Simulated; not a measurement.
This script drives the program, Python API.

Script `methods.py`:
```python
# -*- coding: utf-8 -*-
"""CH6SeSiSn at several levels of theory."""

from pathlib import Path

import dft as az
import numpy as np


def main():
    molecule = (
        az.Crystal.molecule()
        .atom("C", (-1.1798, 0.7045, -0.3486))
        .atom("Se", (-1.7406, -1.1585, -0.2177))
        .atom("Si", (0.4125, -1.5409, 0.2805))
        .atom("Sn", (0.9579, 0.8759, 0.0662))
        .atom("H", (-1.4245, 1.1102, -1.4056))
        .atom("H", (-1.7991, 1.3657, 0.3761))
        .atom("H", (0.639, -2.0148, 1.68))
        .atom("H", (1.161, -2.3183, -0.7489))
        .atom("H", (1.2185, 1.6643, 1.6427))
        .atom("H", (1.8381, 1.2607, -1.3217))
    )

    calculation = molecule.calculation().basis(gaussian="def2-SVP")

    print("functional    E (Ha)        dipole (D)   HOMO (eV)  LUMO (eV)")
    for name in ["revpbe", "pbe", "b3lyp", "r2scan0", "cam_b3lyp"]:
        summary = calculation.functional(name).forces().orbitals().run(runs_dir="runs").report
        lines = Path(summary["orbitals_path"]).read_text().splitlines()
        field_of = lambda key: [line.split("=")[1].strip() for line in lines if line.startswith(key)]
        orbitals = [(27.211386 * float(e), s, float(n)) for e, s, n in zip(field_of("Ene="), field_of("Spin="), field_of("Occup="))]
        homo = max(e for e, _, n in orbitals if n > 0.5)
        lumo = min(e for e, _, n in orbitals if n < 0.5)
        dipole = 4.803205 * np.linalg.norm(summary["charge_distribution"]["dipole_moment_e_ang"])
        print(f"{name:10s} {summary['free_energy_ev'] / 27.211386246:14.6f} {dipole:9.3f} {homo:11.3f} {lumo:10.3f}")


if __name__ == "__main__":
    main()
```

It is started by `python methods.py`. How long does it take on 1 thread of Arm Neoverse V2 (shared host), and how much memory does it need?

It took about 45 s, with a peak of 0.46 GiB, for 5 runs of the engine.

```console
$ python methods.py
functional    E (Ha)        dipole (D)   HOMO (eV)  LUMO (eV)
revpbe       -2946.385967     1.626      -5.309     -1.651
pbe          -2946.036109     1.610      -5.331     -1.734
b3lyp        -2946.735747     1.666      -6.200     -1.151
r2scan0      -2946.592113     1.936      -6.658     -0.914
cam_b3lyp    -2946.685923     1.795      -7.674      0.040
```

Caveats:
- The settings weren't tested for convergence.
- The geometry is a force-field or estimated start, not a minimum of this method, and the basis set is short of its limit. A lower total doesn't mark the better method: functionals have no common bound, and MP2 and coupled cluster aren't variational.
- def2 sets replace the cores of elements past krypton by effective core potentials.
- b3lyp holds the VWN-RPA fit, as in Gaussian; the form of ORCA and Turbomole is b3lyp5.
- Levels such as HOMO and LUMO are orbital energies: with these approximate functionals they aren't the ionisation energy and electron affinity, and their gap isn't the fundamental gap.

(A comment or docstring line of the script was reworded after the run, the code is as it ran; lines on the test bed's own set-up are left out of the output.)
